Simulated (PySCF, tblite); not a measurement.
**C₂H₁₁B₃Cl₂N₂: geometry, infrared bands and NMR shifts**

Wanted: the infrared bands and NMR shifts of C₂H₁₁B₃Cl₂N₂ (`CB(C)N[B@H-]([NH3+])B(Cl)Cl`), by calculation.

Computed with tblite 0.8.0 and PySCF 2.14.0, with density-fitted response routines of our own, on a single molecule in the gas phase. Atoms are numbered from 0 throughout.

## Step 1: Starting geometry

20 atoms, charge 0, multiplicity 1; geometry from: force field or distance geometry start.

Bonds of the start (Å): C0–B1 1.60, B1–C2 1.58, B1–N3 1.49, N3–B4 1.49, B4–N5 1.51, B4–B6 1.67, B6–Cl7 1.84, B6–Cl8 1.85, C0–H9 1.10, C0–H10 1.10, C0–H11 1.12, C2–H12 1.10, C2–H13 1.12, C2–H14 1.11, N3–H15 1.01, B4–H16 1.20, N5–H17 1.06, N5–H18 1.04, N5–H19 1.05.

## Step 2: Geometry optimisation with GFN2-xTB

What the job is given:

```
{"job": {"kind": "relax", "xc": "GFN2-xTB", "basis": "xTB"}, "charge": 0, "multiplicity": 1}
C     -1.426600     0.398900     1.459800
B     -1.044600    -0.130900    -0.001000
C     -2.254500    -0.718700    -0.835500
N     -0.014100     0.667300    -0.725600
B      1.401200     0.213200    -0.628300
N      1.638800    -1.238700    -0.297000
B      2.183400     1.209700     0.464000
Cl     3.027500     0.552900     1.966000
Cl     2.042900     3.019500     0.132600
H     -0.780900     1.227900     1.785100
H     -1.451800    -0.395200     2.216100
H     -2.458400     0.813600     1.360100
H     -2.419600    -1.792100    -0.664600
H     -3.186500    -0.201300    -0.481400
H     -2.183100    -0.442200    -1.912400
H     -0.319000     1.172500    -1.539300
H      1.937500     0.421600    -1.686200
H      2.689000    -1.370000    -0.255800
H      1.310500    -1.906800    -1.024500
H      1.303100    -1.490600     0.664800
```

Run with:

```bash
$ OMP_NUM_THREADS=1 python probes_run.py task.json out
```

The driver reads the jobs from task.json and runs them one after another.

Standard output:

```text
step      E/eV     max force
  0    -777.11137    3.492
  1    -777.69080    1.847
  2    -777.96066    1.315
  3    -778.10208    0.813
  4    -778.17852    0.956
  5    -778.28324    0.839
  6    -778.38902    0.808
  7    -778.49306    0.699
  8    -778.57592    0.732
  9    -778.63554    0.568
 10    -778.69201    0.695
 11    -778.74501    0.567
 12    -778.78503    0.578
 13    -778.82325    0.508
 14    -778.85804    0.521
 15    -778.89320    0.512
 16    -778.92849    0.457
 17    -778.95713    0.418
 18    -778.97688    0.290
 19    -778.98554    0.442
 20    -778.99322    0.280
 21    -778.99942    0.201
 22    -779.01305    0.206
 23    -779.01927    0.219
 24    -779.02988    0.242
 25    -779.03810    0.200
 26    -779.04954    0.282
 27    -779.06226    0.296
 28    -779.07579    0.255
 29    -779.08797    0.260
 30    -779.10037    0.257
 31    -779.11210    0.321
 32    -779.12103    0.296
 33    -779.12749    0.200
 34    -779.13301    0.169
 35    -779.13820    0.152
 36    -779.14242    0.179
 37    -779.14563    0.140
 38    -779.14854    0.145
 39    -779.15196    0.159
 40    -779.15617    0.194
 41    -779.16057    0.230
 42    -779.16460    0.174
 43    -779.16858    0.141
 44    -779.17283    0.162
 45    -779.17736    0.268
 46    -779.18240    0.296
 47    -779.18709    0.211
 48    -779.19051    0.134
 49    -779.19288    0.101
 50    -779.19481    0.107
 51    -779.19709    0.125
 52    -779.19994    0.142
 53    -779.20253    0.140
 54    -779.20420    0.092
 55    -779.20532    0.077
 56    -779.20637    0.088
 57    -779.20764    0.103
 58    -779.20923    0.112
 59    -779.21091    0.122
 60    -779.21256    0.112
 61    -779.21462    0.125
 62    -779.21713    0.146
 63    -779.21992    0.156
 64    -779.22237    0.122
 65    -779.22403    0.093
 66    -779.22509    0.077
 67    -779.22603    0.066
 68    -779.22709    0.093
 69    -779.22834    0.102
 70    -779.22961    0.090
 71    -779.23093    0.094
 72    -779.23234    0.087
 73    -779.23413    0.118
 74    -779.23599    0.127
 75    -779.23789    0.109
 76    -779.23985    0.089
 77    -779.24226    0.122
 78    -779.24514    0.141
 79    -779.24806    0.122
 80    -779.25045    0.112
 81    -779.25228    0.095
 82    -779.25389    0.169
 83    -779.25600    0.098
 84    -779.25838    0.067
 85    -779.25962    0.071
 86    -779.26085    0.083
 87    -779.26194    0.077
 88    -779.26316    0.082
 89    -779.26413    0.086
 90    -779.26504    0.107
 91    -779.26584    0.097
 92    -779.26665    0.077
 93    -779.26762    0.099
 94    -779.26863    0.083
 95    -779.26938    0.072
 96    -779.27000    0.053
 97    -779.27060    0.061
 98    -779.27121    0.069
 99    -779.27172    0.053
100    -779.27212    0.043
101    -779.27250    0.043
102    -779.27290    0.039
103    -779.27332    0.052
104    -779.27372    0.065
105    -779.27412    0.049
106    -779.27456    0.040
107    -779.27508    0.070
108    -779.27562    0.070
109    -779.27618    0.088
110    -779.27669    0.064
111    -779.27726    0.055
112    -779.27782    0.079
113    -779.27844    0.073
114    -779.27900    0.056
115    -779.27947    0.043
116    -779.27987    0.042
117    -779.28024    0.060
118    -779.28057    0.037
119    -779.28083    0.034
120    -779.28103    0.034
121    -779.28120    0.034
122    -779.28132    0.032
123    -779.28141    0.019
124    -779.28147    0.021
125    -779.28153    0.026
126    -779.28161    0.025
127    -779.28169    0.022
128    -779.28177    0.019
129    -779.28184    0.020
130    -779.28193    0.024
131    -779.28208    0.044
132    -779.28231    0.056
133    -779.28262    0.051
134    -779.28296    0.049
135    -779.28328    0.047
136    -779.28354    0.045
137    -779.28376    0.039
138    -779.28393    0.029
139    -779.28405    0.027
140    -779.28413    0.018
141    -779.28420    0.022
142    -779.28428    0.023
143    -779.28439    0.040
144    -779.28457    0.043
145    -779.28482    0.035
146    -779.28505    0.029
147    -779.28519    0.023
148    -779.28526    0.022
149    -779.28531    0.017
150    -779.28538    0.016
151    -779.28545    0.020
152    -779.28552    0.021
153    -779.28558    0.012
154    -779.28563    0.012
155    -779.28568    0.015
156    -779.28573    0.021
157    -779.28578    0.020
158    -779.28582    0.011
159    -779.28585    0.010
```

Step by step: (not every step is listed)

```
step  energy from step 0 (eV)  largest force (eV/Å)
   0                   0.0000                3.4920
   1                  -0.5794                1.8470
   2                  -0.8493                1.3148
   3                  -0.9907                0.8130
   4                  -1.0672                0.9565
   5                  -1.1719                0.8389
   6                  -1.2776                0.8080
   7                  -1.3817                0.6994
   8                  -1.4646                0.7318
  22                  -1.9017                0.2063
  36                  -2.0311                0.1790
  50                  -2.0834                0.1071
  64                  -2.1110                0.1222
  78                  -2.1338                0.1414
  92                  -2.1553                0.0774
 106                  -2.1632                0.0404
 120                  -2.1697                0.0337
 134                  -2.1716                0.0494
 148                  -2.1739                0.0225
 154                  -2.1743                0.0118
 155                  -2.1743                0.0154
 156                  -2.1744                0.0208
 157                  -2.1744                0.0197
 158                  -2.1744                0.0114
 159                  -2.1745                0.0100
```

Close pairs (by a distance rule), those that changed most:

| bond | before (Å) | after (Å) | change (Å) |
| --- | --- | --- | --- |
| B4–N5 | 1.508 | 1.664 | +0.156 |
| B6–Cl8 | 1.845 | 1.715 | -0.130 |
| B1–N3 | 1.491 | 1.384 | -0.108 |
| B6–Cl7 | 1.844 | 1.767 | -0.077 |
| B4–B6 | 1.673 | 1.713 | +0.040 |
| N5–H17 | 1.059 | 1.020 | -0.040 |
| C2–H13 | 1.123 | 1.089 | -0.034 |
| N5–H19 | 1.049 | 1.017 | -0.032 |

The final coordinates are the input of the step that follows.

## Step 3: Vibrational analysis with GFN2-xTB

What the job is given:

```
{"job": {"kind": "ir", "xc": "GFN2-xTB", "basis": "xTB"}, "charge": 0, "multiplicity": 1}
C     -0.986260    -0.109727     1.340738
B     -1.158001    -0.022642    -0.247385
C     -2.625775    -0.158474    -0.855493
N     -0.062246     0.130637    -1.078392
B      1.405729     0.268096    -0.721660
N      1.786545    -1.153479     0.054096
B      1.837617     1.515257     0.369997
Cl     2.952417     1.150869     1.692130
Cl     1.394022     3.168956     0.272744
H     -0.085714     0.387516     1.698833
H     -0.960635    -1.142972     1.693754
H     -1.829943     0.353085     1.847626
H     -3.115586    -1.069943    -0.515104
H     -3.255894     0.666065    -0.526092
H     -2.644923    -0.163880    -1.943717
H     -0.252443     0.166576    -2.067634
H      2.078319     0.289378    -1.708017
H      2.557000    -0.975146     0.697775
H      2.012376    -1.904279    -0.588384
H      0.948247    -1.385214     0.581152
```

Standard output:

```text
mode    cm-1     km/mol
  1      38.4      0.74
  2      56.4      0.47
  3      58.6      1.53
  4      75.1      1.21
  5     136.2      9.68
  6     146.0     20.42
  7     157.3      2.12
  8     178.9      1.07
  9     202.3     11.77
 10     248.2      9.38
 11     262.4      8.40
 12     303.8      3.82
 13     322.9      3.33
 14     358.0      3.74
 15     385.8      4.71
 16     476.1      7.92
 17     570.1     19.02
 18     618.6     31.40
 19     663.5     33.46
 20     691.7     86.54
 21     702.7     67.25
 22     771.6     26.23
 23     780.4     87.01
 24     798.2     39.10
 25     839.0      3.74
 26     851.1     29.60
 27     886.6     18.28
 28     911.0    119.83
 29     987.6      6.12
 30    1040.1     72.40
 31    1069.0     19.78
 32    1114.7    187.25
 33    1235.0    255.16
 34    1296.8     35.41
 35    1391.1     14.81
 36    1400.1     16.21
 37    1431.9    353.00
 38    1458.2     36.49
 39    1479.3     56.34
 40    1508.4      1.24
 41    1513.3      0.78
 42    1518.6      6.81
 43    1527.6      6.45
 44    2423.2    145.13
 45    2968.7     53.83
 46    3006.2     43.98
 47    3009.1    111.00
 48    3016.2     56.66
 49    3025.4     31.86
 50    3038.5     33.15
 51    3335.4     48.39
 52    3396.1     71.29
 53    3445.4     24.94
 54    3460.6      6.20
```

The strongest bands and the atoms that carry them (share of the mass-weighted mode):

```csv
cm⁻¹,km/mol,atoms
692,86.5,"B6 27 %, C0 12 %"
780,87.0,"H17 28 %, H19 19 %, N5 11 %"
911,119.8,"B1 26 %, H10 16 %, H12 13 %, H13 13 %"
1115,187.2,"B1 42 %, H16 18 %, B4 11 %"
1235,255.2,"H17 32 %, H19 31 %, H18 23 %, N5 13 %"
1432,353.0,"B1 50 %, N3 37 %"
2423,145.1,H16 93 %
3009,111.0,H9 81 %
```

## Step 4: NMR shieldings: PBE0/pcSseg-1

The job, as its differences from that of step 3:

```diff
@@ -1,2 +1,2 @@
-{"job": {"kind": "ir", "xc": "GFN2-xTB", "basis": "xTB"}, "charge": 0, "multiplicity": 1}
+{"job": {"kind": "nmr", "xc": "PBE0", "basis": "pcSseg-1"}, "charge": 0, "multiplicity": 1}
 C     -0.986260    -0.109727     1.340738
```

With the program's defaults for keys left out, this is: GIAO PBE0/pcSseg-1 NMR shielding, non-relativistic, gas phase.

Standard output:

```text
coarse grid: 17624 points
cycle   1  E = -1186.6216788428  dE =  9.138e-01  |g| = 6.231e-01  |ddm| = 3.856e+00
cycle   2  E = -1186.5981291301  dE =  2.355e-02  |g| = 7.242e-01  |ddm| = 1.433e+00
cycle   3  E = -1186.7261890675  dE = -1.281e-01  |g| = 1.108e-01  |ddm| = 8.206e-01
cycle   4  E = -1186.7285679724  dE = -2.379e-03  |g| = 3.775e-02  |ddm| = 1.122e-01
cycle   5  E = -1186.7288643009  dE = -2.963e-04  |g| = 9.397e-03  |ddm| = 3.339e-02
cycle   6  E = -1186.7288873866  dE = -2.309e-05  |g| = 1.938e-03  |ddm| = 1.207e-02
cycle   7  E = -1186.7288882258  dE = -8.392e-07  |g| = 7.543e-04  |ddm| = 2.719e-03
final grid: 160608 points
cycle   8  E = -1186.7670508679  dE = -8.298e-05  |g| = 1.038e-02  |ddm| = 5.209e-02
cycle   9  E = -1186.7670415894  dE =  9.279e-06  |g| = 1.212e-02  |ddm| = 2.053e-02
cycle  10  E = -1186.7670760788  dE = -3.449e-05  |g| = 1.441e-03  |ddm| = 1.129e-02
cycle  11  E = -1186.7670764560  dE = -3.771e-07  |g| = 4.692e-04  |ddm| = 1.623e-03
cycle  12  E = -1186.7670765041  dE = -4.819e-08  |g| = 9.664e-05  |ddm| = 3.911e-04
cycle  13  E = -1186.7670765060  dE = -1.870e-09  |g| = 3.610e-05  |ddm| = 1.134e-04
cycle  14  E = -1186.7670765063  dE = -2.883e-10  |g| = 7.989e-06  |ddm| = 3.253e-05
converged SCF energy = -1186.7670765063

GIAO shielding tensors (ppm)
atom      isotropic    diamagn.    paramagn.     s11        s22        s33       span
  0 C      181.227     255.193     -73.967    173.437    178.532    191.711     18.274
  1 B       56.442     191.800    -135.357     23.259     32.416    113.652     90.394
  2 C      177.240     252.004     -74.763    165.873    169.880    195.968     30.095
  3 N      127.267     320.624    -193.357      7.280    164.042    210.479    203.200
  4 B      115.795     186.474     -70.678    105.682    119.970    121.734     16.051
  5 N      210.510     318.812    -108.302    189.375    210.942    231.211     41.836
  6 B       19.370     193.952    -174.581    -73.262     41.916     89.457    162.719
  7 Cl     642.809    1148.843    -506.034    299.219    721.324    907.883    608.663
  8 Cl     643.382    1148.594    -505.212    314.233    657.233    958.679    644.446
  9 H       31.844      34.050      -2.206     26.934     30.036     38.561     11.627
 10 H       31.829      32.122      -0.293     27.624     30.569     37.296      9.672
 11 H       31.071      31.637      -0.565     26.822     29.272     37.119     10.297
 12 H       31.336      30.335       1.000     27.522     29.697     36.788      9.267
 13 H       31.215      30.137       1.079     27.689     29.103     36.855      9.166
 14 H       31.761      31.026       0.735     27.655     30.222     37.406      9.750
 15 H       26.867      32.562      -5.694     21.755     27.270     31.577      9.822
 16 H       28.862      29.208      -0.346     26.764     28.874     30.949      4.186
 17 H       26.834      29.916      -3.082     17.935     24.510     38.058     20.123
 18 H       28.744      29.308      -0.564     23.008     24.412     38.812     15.804
 19 H       28.571      33.414      -4.844     22.138     25.926     37.647     15.510
```

Run time: 87 s. Hardware: 1 thread of Arm Neoverse N1, shared host; peak memory 1.1 GiB.

The references, computed at this level on geometries of the same kind, shield at (ppm): ¹H TMS 31.72, ¹³C TMS 186.9, ¹⁵N NH3 267.7, ¹¹B BF3·OEt2 100.1, ³⁵Cl HCl 950. Their shielding less the atom's gives the shift. The references are single molecules in the gas phase, so shifts against H2O, NH3, PH3, H3PO4 or CFCl3 are not on the usual liquid scales and can be off by tens of ppm. Atoms listed in one row are averaged.

```
                      atoms                                     environment  σ (ppm)  δ (ppm)  δ scaled to CDCl3
                     C0, C2                       methyl carbon bonded to B    179.2      7.7                5.6
                        H15            hydrogen on a nitrogen bonded to 2 B    26.87     4.85                  –
              H17, H18, H19  hydrogen on a donor nitrogen of a Lewis adduct    28.05     3.67                  –
                        H16            hydrogen on a boron bonded to B, 2 N    28.86     2.85                  –
H9, H10, H11, H12, H13, H14         hydrogen on a methyl carbon bonded to B    31.51     0.21               0.30
                         B6                         boron bonded to B, 2 Cl     19.4     80.7                  –
                         B1                          boron bonded to 2 C, N     56.4     43.6                  –
                         B4                       boron bonded to B, 2 N, H    115.8    -15.7                  –
                         N3                       nitrogen bonded to 2 B, H    127.3    140.5                  –
                         N5                donor nitrogen of a Lewis adduct    210.5     57.2                  –
                   Cl7, Cl8                            chlorine bonded to B      643      307                  –
```

The scaled column applies a straight-line fit of computed shieldings to shifts measured in CDCl3, with any fitted terms for Cl, Br or S neighbours (root-mean-square error 0.16 ppm for H, 1.9 ppm for C).

Charges from the same density, by scheme (e):

```csv
atoms,Mulliken,IAO,Hirshfeld,ESP fit
"C0, C2",-0.54,-0.58,-0.20,-0.74
B1,0.41,0.25,0.16,0.86
N3,-0.54,-0.44,-0.24,-1.10
B4,0.12,-0.12,-0.01,0.55
N5,-0.35,-0.43,-0.10,-0.65
B6,0.22,0.03,0.09,-0.04
"Cl7, Cl8",-0.21,-0.06,-0.07,-0.10
```

Mayer bond orders: C0–B1 0.97, B1–C2 1.01, B1–N3 1.41, N3–B4 0.89, B4–N5 0.59, B4–B6 0.98, B6–Cl7 0.99, B6–Cl8 1.20.

## Step 5: Outcome

| quantity | value |
| --- | --- |
| strongest single infrared mode (GFN2-xTB) | 1432 cm⁻¹, 353 km/mol |
| zero-point energy (GFN2-xTB) | 95.2 kcal/mol |
| ¹³C shifts against TMS (PBE0/pcSseg-1, means over atoms taken as alike) | 7.7 ppm |
| ¹H shifts against TMS (PBE0/pcSseg-1, means over atoms taken as alike) | 4.85, 3.67, 2.85, 0.21 ppm |
| ¹¹B shifts against BF3·OEt2 (PBE0/pcSseg-1) | 80.7, 43.6, -15.7 ppm |
| ¹⁵N shifts against NH3 (PBE0/pcSseg-1) | 140.5, 57.2 ppm |
| ³⁵Cl shifts against HCl (PBE0/pcSseg-1, means over atoms taken as alike) | 307 ppm |

Over 159 steps the energy fell by 2.174 eV; of the close pairs, B4–N5 changed most, 1.508 to 1.664 Å. All 54 modes are real, so the xTB geometry is a minimum. The strongest single mode, at 1432 cm⁻¹, moves mainly B1 and N3. GFN2-xTB is a fitted tight-binding method: band positions and strengths are rough. Its intensities can rank the bands wrongly. At PBE0/pcSseg-1: Shielding is most anisotropic at Cl7, Cl8 (span 627 ppm, paramagnetic term -506 ppm).
